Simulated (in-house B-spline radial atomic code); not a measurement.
# Bk¹³⁺: excited configurations in jj coupling

Wanted: excitation energies of Bk¹³⁺ as differences of total energies (ΔSCF).

The numbers are computed with in-house B-spline radial atomic code version 1 (Dirac-Hartree-Fock, average of configuration, Fermi nucleus, basis-set limit), except any that are marked as measured or tabulated.

### 1 The atom as given

* element: berkelium (Z = 97)
* charge: +13
* electrons: 84
* configuration: 1s2 2s2 2p6 3s2 3p6 3d10 4s2 4p6 4d10 4f14 5s2 5p6 5d10 5f-2 6s2 6p-2
* Hamiltonian: Dirac-Coulomb
* nucleus: Fermi, rms radius 5.815 fm

In configurations, a minus sign after the shell means j = l − 1/2 and a plus sign j = l + 1/2; the count of electrons follows.

The run's settings:

```ini
Z = 97
electrons = 84.0
configuration = 1s2 2s2 2p6 3s2 3p6 3d10 4s2 4p6 4d10 4f14 5s2 5p6 5d10 5f-2 6s2 6p-2
hamiltonian = dirac
method = hf
spin_polarised = False
nucleus = fermi
rms_radius = 5.815319278795736
mass_number = 247
atomic_mass = 247.070305889
speed_of_light = 137.035999084
```

From the earlier run of the reference: total energy -32139.355555 hartree. Levels, eight at most:

```csv
orbital,occupation,energy (eV),<r> (bohr)
5s1/2,2,-651.96,0.6003
5p1/2,2,-574.40,0.6189
5p3/2,4,-489.89,0.6908
5d3/2,4,-371.92,0.7481
5d5/2,6,-355.21,0.7684
6s1/2,2,-261.20,1.170
6p1/2,2,-233.63,1.237
5f5/2,2,-227.31,0.9177
```

### 2 1s2 2s2 2p6 3s2 3p6 3d10 4s2 4p6 4d10 4f14 5s2 5p6 5d10 5f-1 6s2 6p-1 6p+1 9p-1

Settings: those of step 1 with these lines changed.

```diff
@@ -2,3 +2,3 @@
 electrons = 84.0
-configuration = 1s2 2s2 2p6 3s2 3p6 3d10 4s2 4p6 4d10 4f14 5s2 5p6 5d10 5f-2 6s2 6p-2
+configuration = 1s2 2s2 2p6 3s2 3p6 3d10 4s2 4p6 4d10 4f14 5s2 5p6 5d10 5f-1 6s2 6p-1 6p+1 9p-1
 hamiltonian = dirac
```

Main fields of the result record, rounded:

```text
{
  "status": "converged",
  "iterations": 11,
  "energy [hartree]": {"total": -32132.5314437, "kinetic": 40505.4017382, "nuclear": -83227.816393, "coulomb": 11092.2754964, "exact_exchange": -502.392285291},
  "breit [hartree]": {"gaunt": 51.08207, "retardation": -5.351168, "frequency_dependence": -1.300941},
  "qed [hartree]": {"self_energy": 42.83584, "uehling": -11.62613, "wichmann_kroll": 0.6554116},
  "recoil [hartree]": 0.03950623,
  "total_with_corrections [hartree]": -32056.1968486,
  "orbitals [hartree, bohr; first row names the columns]": [
    ["name", "occ", "eps", "<r>"],
    ["1s1/2", 2.0, -4880.7936, 0.012602],
    ["2s1/2", 2.0, -945.44383, 0.052009],
    ["2p1/2", 2.0, -912.7655, 0.041832],
    ["2p3/2", 4.0, -728.9816, 0.052731],
    ["3s1/2", 2.0, -253.15869, 0.13564],
    ["3p1/2", 2.0, -238.26295, 0.12713],
    ["3p3/2", 4.0, -194.91149, 0.14657],
    ["3d3/2", 4.0, -171.77066, 0.12618],
    ["3d5/2", 6.0, -163.30527, 0.13183],
    ["4s1/2", 2.0, -75.220719, 0.29318],
    ["4p1/2", 2.0, -68.34708, 0.29076],
    ["4p3/2", 4.0, -56.574025, 0.32713],
    ["4d3/2", 4.0, -45.70996, 0.32183],
    ["4d5/2", 6.0, -43.56794, 0.33254],
    ["4f5/2", 6.0, -29.239138, 0.31739],
    ["4f7/2", 8.0, -28.646697, 0.32261],
    ["5s1/2", 2.0, -24.729639, 0.59879],
    ["5p1/2", 2.0, -21.834409, 0.61799],
    ["5p3/2", 4.0, -18.753273, 0.68757],
    ["5d3/2", 4.0, -14.323088, 0.74124],
    ["5d5/2", 6.0, -13.772137, 0.76288],
    ["5f5/2", 1.0, -8.9944707, 0.89808],
    ["6s1/2", 2.0, -10.134784, 1.1546],
    ["6p1/2", 1.0, -9.1137808, 1.2161],
    ["6p3/2", 1.0, -8.2380002, 1.3328],
    ["9p1/2", 1.0, -2.3426413, 4.5034]
  ],
  "sum_r [bohr^k]": {"-1": 858.2437, "1": 36.06109, "2": 44.37222},
  "energy_minus_base [hartree]": 6.82411112,
  "energy_minus_base_with_corrections [hartree]": 6.82218258
}
```

Wall time 1.8 s (1 thread, shared host).

energy_minus_base is the energy less that of the reference run.

### 3 1s2 2s2 2p6 3s2 3p6 3d10 4s2 4p6 4d10 4f14 5s2 5p6 5d10 5f+2 6s2 6p-2

The run's settings:

```ini
Z = 97
electrons = 84.0
configuration = 1s2 2s2 2p6 3s2 3p6 3d10 4s2 4p6 4d10 4f14 5s2 5p6 5d10 5f+2 6s2 6p-2
hamiltonian = dirac
method = hf
spin_polarised = False
nucleus = fermi
rms_radius = 5.815319278795736
mass_number = 247
atomic_mass = 247.070305889
speed_of_light = 137.035999084
```

Main fields:

```text
{
  "status": "converged",
  "iterations": 9,
  "energy [hartree]": {"total": -32139.1512737, "kinetic": 40512.9684849, "nuclear": -83306.1699967, "coulomb": 11157.9609408, "exact_exchange": -503.910702639},
  "breit [hartree]": {"gaunt": 51.07892, "retardation": -5.350335, "frequency_dependence": -1.299201},
  "qed [hartree]": {"self_energy": 42.8341, "uehling": -11.62626, "wichmann_kroll": 0.6554252},
  "recoil [hartree]": 0.03949116,
  "total_with_corrections [hartree]": -32062.8191393,
  "orbitals [hartree, bohr; first row names the columns]": [
    ["name", "occ", "eps", "<r>"],
    ["1s1/2", 2.0, -4879.9881, 0.012602],
    ["2s1/2", 2.0, -944.63057, 0.052009],
    ["2p1/2", 2.0, -911.96223, 0.041831],
    ["2p3/2", 4.0, -728.16624, 0.052731],
    ["3s1/2", 2.0, -252.32743, 0.13564],
    ["3p1/2", 2.0, -237.4302, 0.12712],
    ["3p3/2", 4.0, -194.08552, 0.14658],
    ["3d3/2", 4.0, -170.92668, 0.12617],
    ["3d5/2", 6.0, -162.49001, 0.13184],
    ["4s1/2", 2.0, -74.408394, 0.29324],
    ["4p1/2", 2.0, -67.540581, 0.29079],
    ["4p3/2", 4.0, -55.766889, 0.32726],
    ["4d3/2", 4.0, -44.901939, 0.32195],
    ["4d5/2", 6.0, -42.767788, 0.3327],
    ["4f5/2", 6.0, -28.413601, 0.3177],
    ["4f7/2", 8.0, -27.86253, 0.32275],
    ["5s1/2", 2.0, -23.972574, 0.60024],
    ["5p1/2", 2.0, -21.07068, 0.61811],
    ["5p3/2", 4.0, -18.044694, 0.69098],
    ["5d3/2", 4.0, -13.555002, 0.74684],
    ["5d5/2", 6.0, -13.147007, 0.76867],
    ["5f7/2", 2.0, -8.2523119, 0.92643],
    ["6s1/2", 2.0, -9.6039907, 1.1696],
    ["6p1/2", 2.0, -8.5642454, 1.2386]
  ],
  "sum_r [bohr^k]": {"-1": 859.0514, "1": 32.5498, "2": 22.88715},
  "energy_minus_base [hartree]": 0.204281128,
  "energy_minus_base_with_corrections [hartree]": 0.199891823
}
```

Run time: 1.3 s. Hardware: 1 thread, shared host.

### 4 Run with 1s2 2s2 2p6 3s2 3p6 3d10 4s2 4p6 4d10 4f14 5s2 5p6 5d10 5f-1 5f+1 6s2 6p-2

Settings: those of step 3 with these lines changed.

```diff
@@ -2,3 +2,3 @@
 electrons = 84.0
-configuration = 1s2 2s2 2p6 3s2 3p6 3d10 4s2 4p6 4d10 4f14 5s2 5p6 5d10 5f+2 6s2 6p-2
+configuration = 1s2 2s2 2p6 3s2 3p6 3d10 4s2 4p6 4d10 4f14 5s2 5p6 5d10 5f-1 5f+1 6s2 6p-2
 hamiltonian = dirac
```

Main fields:

```text
{
  "status": "converged",
  "iterations": 9,
  "energy [hartree]": {"total": -32139.239367, "kinetic": 40513.2036621, "nuclear": -83307.1264206, "coulomb": 11158.4625752, "exact_exchange": -503.779183751},
  "breit [hartree]": {"gaunt": 51.08131, "retardation": -5.350332, "frequency_dependence": -1.299167},
  "qed [hartree]": {"self_energy": 42.83376, "uehling": -11.62625, "wichmann_kroll": 0.6554244},
  "recoil [hartree]": 0.03949081,
  "total_with_corrections [hartree]": -32062.9051339,
  "orbitals [hartree, bohr; first row names the columns]": [
    ["name", "occ", "eps", "<r>"],
    ["1s1/2", 2.0, -4879.978, 0.012602],
    ["2s1/2", 2.0, -944.62021, 0.052009],
    ["2p1/2", 2.0, -911.95206, 0.041831],
    ["2p3/2", 4.0, -728.15569, 0.052731],
    ["3s1/2", 2.0, -252.31799, 0.13564],
    ["3p1/2", 2.0, -237.42735, 0.12712],
    ["3p3/2", 4.0, -194.07224, 0.14658],
    ["3d3/2", 4.0, -170.92969, 0.12618],
    ["3d5/2", 6.0, -162.47158, 0.13183],
    ["4s1/2", 2.0, -74.400349, 0.29324],
    ["4p1/2", 2.0, -67.535702, 0.29078],
    ["4p3/2", 4.0, -55.757899, 0.32726],
    ["4d3/2", 4.0, -44.89828, 0.32196],
    ["4d5/2", 6.0, -42.757069, 0.33269],
    ["4f5/2", 6.0, -28.422569, 0.31763],
    ["4f7/2", 8.0, -27.842142, 0.3228],
    ["5s1/2", 2.0, -23.966302, 0.60027],
    ["5p1/2", 2.0, -21.090135, 0.6185],
    ["5p3/2", 4.0, -18.02436, 0.69088],
    ["5d3/2", 4.0, -13.611797, 0.74745],
    ["5d5/2", 6.0, -13.100715, 0.76852],
    ["5f5/2", 1.0, -8.3412235, 0.91775],
    ["5f7/2", 1.0, -8.236554, 0.92706],
    ["6s1/2", 2.0, -9.6016154, 1.1698],
    ["6p1/2", 2.0, -8.5750839, 1.2377]
  ],
  "sum_r [bohr^k]": {"-1": 859.0613, "1": 32.54243, "2": 22.87117},
  "energy_minus_base [hartree]": 0.116187878,
  "energy_minus_base_with_corrections [hartree]": 0.113897225
}
```

It took 1.4 s on 1 thread, shared host.

### 5 1s2 2s2 2p6 3s2 3p6 3d10 4s2 4p6 4d10 4f14 5s2 5p6 5d10 5f+2 6s2 6p-1 6p+1

The run's settings:

```ini
Z = 97
electrons = 84.0
configuration = 1s2 2s2 2p6 3s2 3p6 3d10 4s2 4p6 4d10 4f14 5s2 5p6 5d10 5f+2 6s2 6p-1 6p+1
hamiltonian = dirac
method = hf
spin_polarised = False
nucleus = fermi
rms_radius = 5.815319278795736
mass_number = 247
atomic_mass = 247.070305889
speed_of_light = 137.035999084
```

Main fields:

```text
{
  "status": "converged",
  "iterations": 9,
  "energy [hartree]": {"total": -32138.3859713, "kinetic": 40509.7636101, "nuclear": -83297.6185355, "coulomb": 11152.6419867, "exact_exchange": -503.173032515},
  "breit [hartree]": {"gaunt": 51.07172, "retardation": -5.350394, "frequency_dependence": -1.300837},
  "qed [hartree]": {"self_energy": 42.83366, "uehling": -11.62555, "wichmann_kroll": 0.6553786},
  "recoil [hartree]": 0.0395035,
  "total_with_corrections [hartree]": -32062.062491,
  "orbitals [hartree, bohr; first row names the columns]": [
    ["name", "occ", "eps", "<r>"],
    ["1s1/2", 2.0, -4880.0636, 0.012602],
    ["2s1/2", 2.0, -944.69163, 0.052009],
    ["2p1/2", 2.0, -912.01737, 0.041831],
    ["2p3/2", 4.0, -728.22933, 0.052731],
    ["3s1/2", 2.0, -252.38624, 0.13564],
    ["3p1/2", 2.0, -237.48168, 0.12712],
    ["3p3/2", 4.0, -194.14664, 0.14657],
    ["3d3/2", 4.0, -170.9834, 0.12617],
    ["3d5/2", 6.0, -162.54902, 0.13184],
    ["4s1/2", 2.0, -74.4665, 0.29323],
    ["4p1/2", 2.0, -67.58784, 0.29083],
    ["4p3/2", 4.0, -55.827737, 0.32722],
    ["4d3/2", 4.0, -44.955626, 0.32193],
    ["4d5/2", 6.0, -42.825687, 0.33269],
    ["4f5/2", 6.0, -28.46847, 0.31768],
    ["4f7/2", 8.0, -27.919702, 0.32273],
    ["5s1/2", 2.0, -24.028631, 0.60005],
    ["5p1/2", 2.0, -21.1046, 0.61916],
    ["5p3/2", 4.0, -18.105234, 0.69035],
    ["5d3/2", 4.0, -13.594386, 0.7452],
    ["5d5/2", 6.0, -13.199819, 0.76843],
    ["5f7/2", 2.0, -8.3010145, 0.92537],
    ["6s1/2", 2.0, -9.6238368, 1.17],
    ["6p1/2", 1.0, -8.6310628, 1.2355],
    ["6p3/2", 1.0, -7.7950525, 1.3565]
  ],
  "sum_r [bohr^k]": {"-1": 858.9633, "1": 32.65405, "2": 23.19668},
  "energy_minus_base [hartree]": 0.969583538,
  "energy_minus_base_with_corrections [hartree]": 0.956540154
}
```

It took 1.5 s on 1 thread, shared host.

Radial density 4πr²n(r) and radial functions P(r) = rR(r):

```csv
r (bohr),4πr²n,5f7/2,6p3/2
0.00141,46.21,0.0000,0.0037
0.00216,73.26,0.0000,0.0080
0.00332,107.6,0.0000,0.0168
0.00509,140.2,0.0000,0.0342
0.00780,155.3,0.0001,0.0662
0.0120,144.3,0.0004,0.1188
0.0183,135.9,0.0018,0.1852
0.0281,169.0,0.0077,0.2289
0.0431,188.0,0.0301,0.1595
0.0661,154.9,0.1008,-0.0871
0.101,184.5,0.2689,-0.3107
0.155,140.0,0.5262,-0.0613
0.238,132.5,0.6159,0.4234
0.365,94.90,0.1354,0.0134
0.560,46.14,-0.7665,-0.6405
0.859,27.09,-1.1666,0.2235
1.32,7.358,-0.6955,1.0752
2.02,0.5770,-0.1532,0.4880
3.10,0.002348,-0.0075,0.0392
4.75,1.017e-07,0.0000,0.0003
```

On the record's full grid the radial density has clear maxima near r = 0.0078, 0.043, 0.10, 0.29 bohr.

X-ray form factor of the spherical density:

```csv
sinθ/λ (1/Å),f (electrons)
0,84.000
0.1,82.335
0.2,77.828
0.3,71.647
0.4,65.021
0.6,53.276
0.8,44.479
1,37.890
1.4,28.452
1.8,21.787
2.5,15.257
4,9.748
6,5.575
```

### 6 Energies above the reference

| net move | configuration | energy above the reference (eV) | with Breit, QED, recoil (eV) | largest <r> (bohr) |
| --- | --- | --- | --- | --- |
| 5f5/2 → 5f7/2 | 1s2 2s2 2p6 3s2 3p6 3d10 4s2 4p6 4d10 4f14 5s2 5p6 5d10 5f-1 5f+1 6s2 6p-2 | 3.162 | 3.099 | 1.24 |
| 2×5f5/2 → 2×5f7/2 | 1s2 2s2 2p6 3s2 3p6 3d10 4s2 4p6 4d10 4f14 5s2 5p6 5d10 5f+2 6s2 6p-2 | 5.559 | 5.439 | 1.24 |
| 2×5f5/2, 6p1/2 → 2×5f7/2, 6p3/2 | 1s2 2s2 2p6 3s2 3p6 3d10 4s2 4p6 4d10 4f14 5s2 5p6 5d10 5f+2 6s2 6p-1 6p+1 | 26.384 | 26.029 | 1.36 |
| 5f5/2, 6p1/2 → 6p3/2, 9p1/2 | 1s2 2s2 2p6 3s2 3p6 3d10 4s2 4p6 4d10 4f14 5s2 5p6 5d10 5f-1 6s2 6p-1 6p+1 9p-1 | 185.69 | 185.64 | 4.50 |

What this shows: The energies run from 3.162 eV (5f5/2 → 5f7/2) to 185.69 eV (5f5/2, 6p1/2 → 6p3/2, 9p1/2). Two partly filled shells share a symmetry and can mix in the average, which may lower the energy, for: 5f5/2, 6p1/2 → 6p3/2, 9p1/2. These are averages over configurations, without correlation, not spectroscopic levels.
